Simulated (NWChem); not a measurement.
# CH6FNSi (SMILES NC(F)[SiH3]): B3LYP-D3(BJ)/def2-SVP

Wanted: a structure relaxation of CH6FNSi. 

The results are computed with NWChem 7.3.0.

## (1) The molecule

CH6FNSi: 10 atoms, total charge 0, spin state singlet. SMILES: `NC(F)[SiH3]`. The shape is that of a PBE0-D4/def2-TZVP optimisation. This is one conformer, not always the lowest. The run starts from this shape.

Bond lengths: N1–C2 1.404 Å, C2–F3 1.424 Å, C2–Si4 1.905 Å, N1–H5 1.010 Å, N1–H6 1.011 Å, C2–H7 1.095 Å, Si4–H8 1.488 Å, Si4–H9 1.485 Å, Si4–H10 1.484 Å. Some angles: N1–C2–F3 112.9°, N1–C2–Si4 111.4°, F3–C2–Si4 107.5°, N1–C2–H7 109.0°, F3–C2–H7 104.9°, Si4–C2–H7 111.0°, C2–N1–H5 113.5°, C2–N1–H6 113.8°, C2–Si4–H8 108.0°, C2–Si4–H9 109.4°.

## (2) A geometry optimisation at B3LYP-D3(BJ)/def2-SVP

Contents of input.nw:

```
start input
memory total 2200 mb

geometry units angstroms
   N       -0.709300       1.106200      -0.683700
   C        0.455500       0.478500      -0.215300
   F        1.309800       0.039200      -1.266300
   Si       0.043500      -1.040200       0.858700
   H       -1.314600       0.492200      -1.210300
   H       -0.533600       1.953500      -1.206700
   H        1.050900       1.206200       0.345400
   H       -0.942300      -1.872100       0.117600
   H       -0.551100      -0.588800       2.142400
   H        1.274200      -1.825900       1.121100
end

basis spherical bse
   * library def2-SVP
end

dft
   xc b3lyp
   disp vdw 4
   grid fine
   convergence energy 1e-07
   maxiter 100
   mulliken
   print low
end

driver
   maxiter 60
end

freq
   temp 3 298.15 400 700
end

task dft optimize
task dft frequencies
```

Command:

```bash
$ nwchem input.nw > input.out
```

What it wrote:

```text
[...]
 d= 0,ls=0.0,diis     1   -485.5090659645 -6.60D+02  1.31D-02  5.97D-01     2.0
[...]
         Total DFT energy =     -485.579933538827
[...]
@    0    -485.57993354  0.0D+00  0.00667  0.00218  0.00000  0.00000     17.4
[...]
         Total DFT energy =     -485.580192908025
[...]
@    1    -485.58019291 -2.6D-04  0.00195  0.00060  0.01064  0.02643     31.6
[...]
@   11    -485.58029258 -4.1D-07  0.00009  0.00003  0.00142  0.00353    172.3
[...]
         Total DFT energy =   -485.580293040448
[...]
@   12    -485.58029304 -4.6D-07  0.00006  0.00002  0.00200  0.00497    182.1
[...]
         Total DFT energy =     -485.580293204899
[...]
         Total DFT energy =   -485.580293204899
                         DFT ENERGY GRADIENTS
    atom               coordinates                        gradient
                 x          y          z           x          y          z
   1 N      -2.295594   2.093990  -0.146949    0.000006   0.000003  -0.000034
   2 C      -0.043130   0.961803   0.724240    0.000098   0.000039  -0.000029
   3 F       2.178490   2.049282  -0.341932   -0.000052  -0.000034   0.000005
   4 Si      0.068465  -2.564658  -0.064691   -0.000070  -0.000096   0.000001
   5 H      -2.532172   1.919669  -2.049737    0.000018   0.000016  -0.000008
   6 H      -2.444373   3.954381   0.331557   -0.000030  -0.000016   0.000048
   7 H       0.116293   1.274183   2.781231   -0.000017   0.000028   0.000012
   8 H      -0.405158  -2.835165  -2.830882    0.000016   0.000012   0.000029
   9 H      -1.914624  -3.952828   1.374207    0.000042   0.000027  -0.000016
  10 H       2.601401  -3.610660   0.569171   -0.000010   0.000019  -0.000006
[...]
@   13    -485.58029320 -1.6D-07  0.00006  0.00002  0.00071  0.00150    191.8
[...]
      Optimization converged
[...]
@   13    -485.58029320 -1.6D-07  0.00006  0.00002  0.00071  0.00150    191.8
[...]
 d= 0,ls=0.0,diis     2   -485.5802916295  2.67D-10  4.77D-07  5.53D-09   195.3
         Total DFT energy =     -485.580291629507
      One electron energy =    -1015.090768172910
           Coulomb energy =      401.897874849949
    Exchange-Corr. energy =      -45.981422310818
 Nuclear repulsion energy =      173.605298511699
    Dispersion correction =       -0.011274507428
[...]
      Total Density - Mulliken Population Analysis
     ---------------------------------------------
    Atom       Charge   Shell Charges
 -----------   ------   -------------------------------------------------------
    1 N    7     7.18   1.99  1.00  0.39  2.47  1.32  0.02
    2 C    6     5.91   1.99  0.94  0.19  2.00  0.72  0.08
    3 F    9     9.30   1.99  1.13  0.80  3.34  2.02  0.01
    4 Si  14    13.59   2.00  1.98  1.07  0.20  5.93  1.32  0.92  0.17
    5 H    1     0.89   0.72  0.13  0.04
    6 H    1     0.90   0.72  0.13  0.04
    7 H    1     0.97   0.76  0.19  0.02
    8 H    1     1.09   0.74  0.34  0.01
    9 H    1     1.09   0.74  0.33  0.01
   10 H    1     1.08   0.74  0.33  0.01
[...]
 Zero-Point correction to Energy  =   45.125 kcal/mol  (  0.071912 au)
 Thermal correction to Energy     =   60.241 kcal/mol  (  0.096001 au)
 Thermal correction to Enthalpy   =   61.632 kcal/mol  (  0.098216 au)
 Total Entropy                    =   99.454 cal/mol-K
   - Translational                =   43.237 cal/mol-K (mol. weight =  79.0253)
   - Rotational                   =   28.023 cal/mol-K (symmetry #  =        1)
   - Vibrational                  =   28.194 cal/mol-K
 Cv (constant volume heat capacity) =   35.235 cal/mol-K
   - Translational                  =    2.979 cal/mol-K
   - Rotational                     =    2.979 cal/mol-K
   - Vibrational                    =   29.276 cal/mol-K
[...]
 Normal Eigenvalue ||           Projected Infra Red Intensities
  Mode   [cm**-1]  || [atomic units] [(debye/angs)**2] [(KM/mol)] [arbitrary]
 ------ ---------- || -------------- ----------------- ---------- -----------
    1       -0.000 ||    0.000716           0.017         0.698       0.173
    2       -0.000 ||    0.000221           0.005         0.216       0.054
    3        0.000 ||    0.000272           0.006         0.265       0.066
    4        0.000 ||    0.000212           0.005         0.207       0.051
    5        0.000 ||    0.000009           0.000         0.009       0.002
    6        0.000 ||    0.000052           0.001         0.051       0.013
    7      150.084 ||    0.000159           0.004         0.155       0.039
    8      222.972 ||    0.000658           0.015         0.641       0.159
    9      288.110 ||    0.002327           0.054         2.269       0.562
   10      423.784 ||    0.059483           1.372        57.987      14.372
   11      458.829 ||    0.057291           1.322        55.850      13.842
   12      585.549 ||    0.044450           1.026        43.332      10.740
   13      644.776 ||    0.048853           1.127        47.624      11.803
   14      745.270 ||    0.025055           0.578        24.424       6.053
[...]
```

Run time: 6.3 min. Hardware: 1 thread of AMD EPYC 7B13 (Zen 3), shared host; peak memory 0.19 GiB.

The path in brief:

```csv
step,energy from the first frame kept (eV)
0,0.0000
1,-0.0071
2,-0.0083
3,-0.0088
4,-0.0091
5,-0.0092
6,-0.0093
7,-0.0094
8,-0.0096
9,-0.0097
10,-0.0098
11,-0.0098
12,-0.0098
13,-0.0098
```

After the run. Bond lengths: N1–C2 1.411 Å, C2–F3 1.425 Å, C2–Si4 1.913 Å, N1–H5 1.019 Å, N1–H6 1.020 Å, C2–H7 1.104 Å, Si4–H8 1.492 Å, Si4–H9 1.490 Å, Si4–H10 1.488 Å. Some angles: N1–C2–F3 113.3°, N1–C2–Si4 111.6°, F3–C2–Si4 106.4°, N1–C2–H7 108.8°, F3–C2–H7 105.5°, Si4–C2–H7 111.0°, C2–N1–H5 112.8°, C2–N1–H6 113.2°, C2–Si4–H8 107.6°, C2–Si4–H9 110.3°.

## (3) Results

Level: B3LYP-D3(BJ)/def2-SVP.

| quantity | value |
| --- | --- |
| total energy at the end | -485.58029 Eh |
| dispersion energy | -29.60 kJ/mol |
| lowest harmonic wavenumber | 150 cm⁻¹ |
| highest harmonic wavenumber | 3589 cm⁻¹ |
| zero-point energy | 188.8 kJ/mol |

In words: At the final geometry: Bond lengths: N1–C2 1.411 Å, C2–F3 1.425 Å, C2–Si4 1.913 Å, N1–H5 1.019 Å, N1–H6 1.020 Å, C2–H7 1.104 Å, Si4–H8 1.492 Å, Si4–H9 1.490 Å, Si4–H10 1.488 Å. Some angles: N1–C2–F3 113.3°, N1–C2–Si4 111.6°, F3–C2–Si4 106.4°, N1–C2–H7 108.8°, F3–C2–H7 105.5°, Si4–C2–H7 111.0°, C2–N1–H5 112.8°, C2–N1–H6 113.2°, C2–Si4–H8 107.6°, C2–Si4–H9 110.3°. All 24 modes are real, so the shape is a minimum at this level. The optimisation took 14 steps and changed the energy by -0.010 eV.
